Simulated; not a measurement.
**CaTiN2: a trial structure relaxed**

Where does CaTiN2 go from the start given, MAX phase (211) type (P6_3/mmc, No. 194)?

Computed with an electronic-structure code (DFT PBE, scalar-relativistic, plane waves, PAW, unless a step's input says otherwise).

## Step 1: The structure to begin with

Symmetry: P6_3/mmc, No. 194, hexagonal system. Conventional cell: a = 2.994 Å, b = 2.994 Å, c = 13.398 Å, α = 90.00°, β = 90.00°, γ = 120.00°. Ca (site symmetry -3m) is surrounded by 6 N at 2.08 Å. Ti (site symmetry -6m2) is surrounded by 6 N at 2.80 Å and 6 Ti at 2.99 Å. Around N (site symmetry 3m) lie 3 Ca at 2.08 Å and 3 Ti at 2.80 Å.

Structure file:

```cif
data_structure
_symmetry_space_group_name_H-M 'P 1'
_symmetry_Int_Tables_number 1
_cell_length_a 2.9937
_cell_length_b 2.9937
_cell_length_c 13.3983
_cell_angle_alpha 90.000
_cell_angle_beta 90.000
_cell_angle_gamma 120.000
_cell_volume 103.99
loop_
_atom_site_label
_atom_site_type_symbol
_atom_site_fract_x
_atom_site_fract_y
_atom_site_fract_z
_atom_site_occupancy
Ca1 Ca 0.00000 0.00000 0.50000 1
Ca2 Ca 0.00000 0.00000 0.00000 1
Ti1 Ti 0.33333 0.66667 0.75000 1
Ti2 Ti 0.66667 0.33333 0.25000 1
N1 N 0.33333 0.66667 0.41400 1
N2 N 0.66667 0.33333 0.91400 1
N3 N 0.66667 0.33333 0.58600 1
N4 N 0.33333 0.66667 0.08600 1
```

This is candidate A: MAX phase (211) type (P6_3/mmc, No. 194).

## Step 2: Probe: one point at the start (candidate A)

The input, input.yaml:

```yaml
crystal:
  lattice:
    - [2.9936794678, 0.0, 0.0]
    - [-1.4968397339, 2.5926024699, 0.0]
    - [0.0, 0.0, 13.3982857299]
  atoms:
    - { symbol: Ca, position: [0.0, 0.0, 0.5] }
    - { symbol: Ca, position: [0.0, 0.0, 0.0] }
    - { symbol: Ti, position: [0.3333333333, 0.6666666667, 0.75], spin: 1.0 }
    - { symbol: Ti, position: [0.6666666667, 0.3333333333, 0.25], spin: 1.0 }
    - { symbol: "N", position: [0.3333333333, 0.6666666667, 0.414] }
    - { symbol: "N", position: [0.6666666667, 0.3333333333, 0.914] }
    - { symbol: "N", position: [0.6666666667, 0.3333333333, 0.586] }
    - { symbol: "N", position: [0.3333333333, 0.6666666667, 0.086] }
basis:
  ecutwfc: 420
kpoints:
  mp_grid: { grid: [6, 6, 2] }
hamiltonian:
  xc: pbe
scf:
  occupations: { method: gaussian, width: 0.1 }
  lower_state_search: "off"
output:
  forces: true
  stress: true
  eigenvalues: true
  populations: true
magnetization:
  spin_polarized: true
```

On the command line:

```bash
> dft run input.yaml --threads 1 --pin off --max-ram 2560MiB --backend cpu --events-out ev --progress --plain --runs-dir out
```

What it wrote, shortened:

```text
[...]
SCF converged after 23 iterations
Magnetization: -0.0001 μB (32.0000 up, 32.0000 down)
Absolute magnetization: 0.0001 μB (∫|ρ↑−ρ↓|, with the PAW one-centre terms)
Spin contamination: 0.0000 ħ² per cell (⟨S²⟩ above its minimum at these occupations)
[...]
Free energy (F): -10160.022950 eV
[...]
E sigma→0 (E₀):  -10160.000042 eV
Entropy (-TS):   -0.045818 eV (-5.727 meV/atom)
Fermi energy:    9.717371 eV
[...]
--- Forces (eV/Å), atoms counted from 1 ---
  atom   1  Ca     0.00000000     0.00000000    -0.00000000
  atom   2  Ca     0.00000000    -0.00000000     0.00000000
  atom   3  Ti     0.00000000     0.00000000     0.00000000
[...]
  atom   7  N      0.00000000     0.00000000     7.26777627
  atom   8  N     -0.00000000     0.00000000     7.26777627
[...]
--- Stress (GPa, compression-positive) ---
       36.103239       0.000000      -0.000000
        0.000000      36.103239       0.000000
       -0.000000       0.000000     -20.832026
  P = ⅓ Tr σ = 17.1248 GPa (171.248 kbar)
--- Band table (eV; the first three rows and the last of 28) ---
[...]
--- Löwdin populations: 8 sites ---
  site symbol       q [e]    m [muB]
     0     Ca      8.2362    -0.0000
     1     Ca      8.2362    -0.0000
     2     Ti     11.2822    -0.0000
     3     Ti     11.2822    -0.0000
     4      N      5.9918    -0.0000
     5      N      5.9918    -0.0000
     6      N      5.9918    -0.0000
     7      N      5.9918    -0.0000
  spilling = 0.015562 (of n_electrons = 64.000000)
```

Wall time 11 s (1 thread of Oxide Virtual Turin-like (Zen 5), shared host); peak memory 0.47 GiB.

Site by site:

```
atom  Löwdin electrons
 Ca1              8.24
 Ca2              8.24
 Ti3             11.28
 Ti4             11.28
  N5              5.99
  N6              5.99
  N7              5.99
  N8              5.99
```

The Löwdin counts miss 1.00 of the 64 electrons, which the atomic orbitals do not span, so they are no charges.

Read-out: pressure 17.1 GPa, largest force 7.27 eV/Å, gap on this mesh none (metal). With stress or forces this large, a rough relaxation on a coarse mesh goes ahead of the careful one.

[end of part 1 of 3]
